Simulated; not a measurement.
**B2NH5 (SMILES BNB): wB97X/aug-cc-pVDZ**

Aim: the electronic atomisation energy of B2NH5 at wB97X/aug-cc-pVDZ, from 4 runs. 

Program for the calculation: unnamed code.

52 further runs of the same task are left out: 52 set aside as unsound or not needed.

**1. The system as given**

B2NH5 has 8 atoms, charge 0, and is taken as a singlet. As SMILES, `BNB`. The shape is that of a PBE0-D4/def2-TZVP optimisation.

Bond lengths: B1–N2 1.417 Å, N2–B3 1.417 Å, B1–H4 1.194 Å, B1–H5 1.197 Å, N2–H6 1.011 Å, B3–H7 1.197 Å, B3–H8 1.194 Å. Angles: B1–N2–B3 125.8°, B1–N2–H6 117.1°, B3–N2–H6 117.1°, N2–B1–H4 118.5°, N2–B1–H5 119.5°, N2–B3–H7 119.4°, N2–B3–H8 118.5°, H4–B1–H5 122.0°, H7–B3–H8 122.0°.

**2. The energy at wB97X/aug-cc-pVDZ**

File molecule.yaml:

```yaml
crystal:
  periodic: [false, false, false]
  atoms:
    - {symbol: B, position_ang: [-0.828200, 0.654900, -0.693300]}
    - {symbol: "N", position_ang: [0.260000, 0.377700, 0.170800]}
    - {symbol: B, position_ang: [0.695200, -0.910900, 0.567700]}
    - {symbol: H, position_ang: [-1.449400, -0.261400, -1.140100]}
    - {symbol: H, position_ang: [-1.097800, 1.791200, -0.954100]}
    - {symbol: H, position_ang: [0.771000, 1.169500, 0.536500]}
    - {symbol: H, position_ang: [1.631600, -1.014200, 1.305600]}
    - {symbol: H, position_ang: [0.109700, -1.864100, 0.150900]}
basis:
  gaussian: {orbitals: aug-cc-pVDZ}
output: {orbitals: {seedname: orbitals}}
accuracy: high
hamiltonian: {xc: {name: wB97X}}
```

Run with:

```sh
dft run molecule.yaml --threads 1 --pin off --max-ram 3480MiB --events-out events.jsonl --progress --plain --runs-dir runs
```

Log:

```text
Warning: RAYON_NUM_THREADS=1 ignored (pool sized by the plan → 1); use --threads N
Functional definition: wB97X
  name "wB97X"
  parameter omega = 0.3/bohr
  parameter cx = 0.157706
  parameter cx1 = 0.726479
  parameter cx2 = 1.04760
  parameter cx3 = -5.70635
  parameter cx4 = 13.2794
  parameter css1 = -4.33879
  parameter css2 = 18.2308
  parameter css3 = -31.7430
  parameter css4 = 17.2901
  parameter cos1 = 2.37031
  parameter cos2 = -11.3995
  parameter cos3 = 6.58405
  parameter cos4 = -3.78132
  exchange = spin_sum(e_x_unif_sr(omega)*poly(b97_u_x, 1 - cx, cx1, cx2, cx3, cx4)) + cx*exact_x_sr(omega)
      + exact_x_lr(omega)
  correlation = spin_sum(e_c_pw_same_spin*poly(b97_u_same, 1, css1, css2, css3, css4))
      + integral(e_c_pw_opposite_spin*poly(b97_u_opposite, 1, cos1, cos2, cos3, cos4))
2268 factors; integrals over basis functions are off by at most 2.9e-9 eV
536 factors; integrals over basis functions are off by at most 2.7e-9 eV
mean field evaluation 1: about -2920.2919 eV, gradient 4.7e1 eV
mean field evaluation 2: about -2920.6908 eV, gradient 4.5e1 eV
mean field evaluation 4: about -2924.6946 eV, gradient 6.6e-1 eV
mean field evaluation 8: about -2924.6937 eV, gradient 3.4e-3 eV
mean field evaluation 16: about -2924.6937 eV, gradient 6.2e-7 eV
mean field -2924.69366597 eV, -107.4805097960 hartree, gradient 3.5e-8 eV, S^2 0.000000; 0 other end points of the search recorded, 0 dependent functions left out
reference -2924.69365410 eV, -107.4805093595 hartree; 11, 11 occupied and 103, 103 virtual orbitals, 2268 factors
Total energy: -2924.69365410 eV, -107.4805093595 hartree
```

It took 44 s on 1 thread of Arm Neoverse V1, shared host; peak memory 0.53 GiB.

**3. The B atom**

File input.yaml:

```yaml
crystal:
  periodic: [false, false, false]
  atoms:
    - symbol: B
      position_ang: [0.000000, 0.000000, 0.000000]
basis:
  gaussian:
    orbitals: aug-cc-pVDZ
magnetization:
  spin_polarized: true
  initial_magnetization: 1
accuracy: high
hamiltonian:
  xc: {name: wB97X}
```

Run the same way, it converges to -24.64983 Eh (log not shown).

**4. The H atom at the same level**

File molecule.yaml:

```yaml
crystal:
  periodic: [false, false, false]
  atoms:
    - {symbol: H, position_ang: [0.000000, 0.000000, 0.000000]}
basis:
  gaussian:
    orbitals: aug-cc-pVDZ
magnetization:
  spin_polarized: true
  initial_magnetization: 1
hamiltonian:
  xc: {name: wB97X}
accuracy: high
```

Run the same way, it converges to -0.50101 Eh (log not shown).

**5. The N atom at the same level**

File in.yaml:

```yaml
crystal:
  periodic: [false, false, false]
  atoms:
    - {symbol: N, position_ang: [0.000000, 0.000000, 0.000000]}
basis:
  gaussian: {orbitals: aug-cc-pVDZ}
accuracy: high
hamiltonian: {xc: {name: wB97X}}
magnetization: {spin_polarized: true, initial_magnetization: 3}
```

Run the same way, it converges to -54.58168 Eh (log not shown).

**6. Outcome**

At wB97X/aug-cc-pVDZ:

| quantity | value |
| --- | --- |
| molecule: total energy | -107.48051 Eh |
| molecule: HOMO energy | -11.71 eV |
| molecule: LUMO energy | 0.82 eV |
| molecule: HOMO–LUMO gap | 12.53 eV |
| B atom: total energy | -24.64983 Eh |
| B atom: ⟨S²⟩ | 0.754 |
| H atom: total energy | -0.50101 Eh |
| H atom: ⟨S²⟩ | 0.750 |
| N atom: total energy | -54.58168 Eh |
| N atom: ⟨S²⟩ | 3.756 |
| electronic atomisation energy | 29.772 eV |

Taking the molecule apart into free atoms costs 29.77 eV (2873 kJ/mol), before zero-point energy and without spin-orbit coupling.
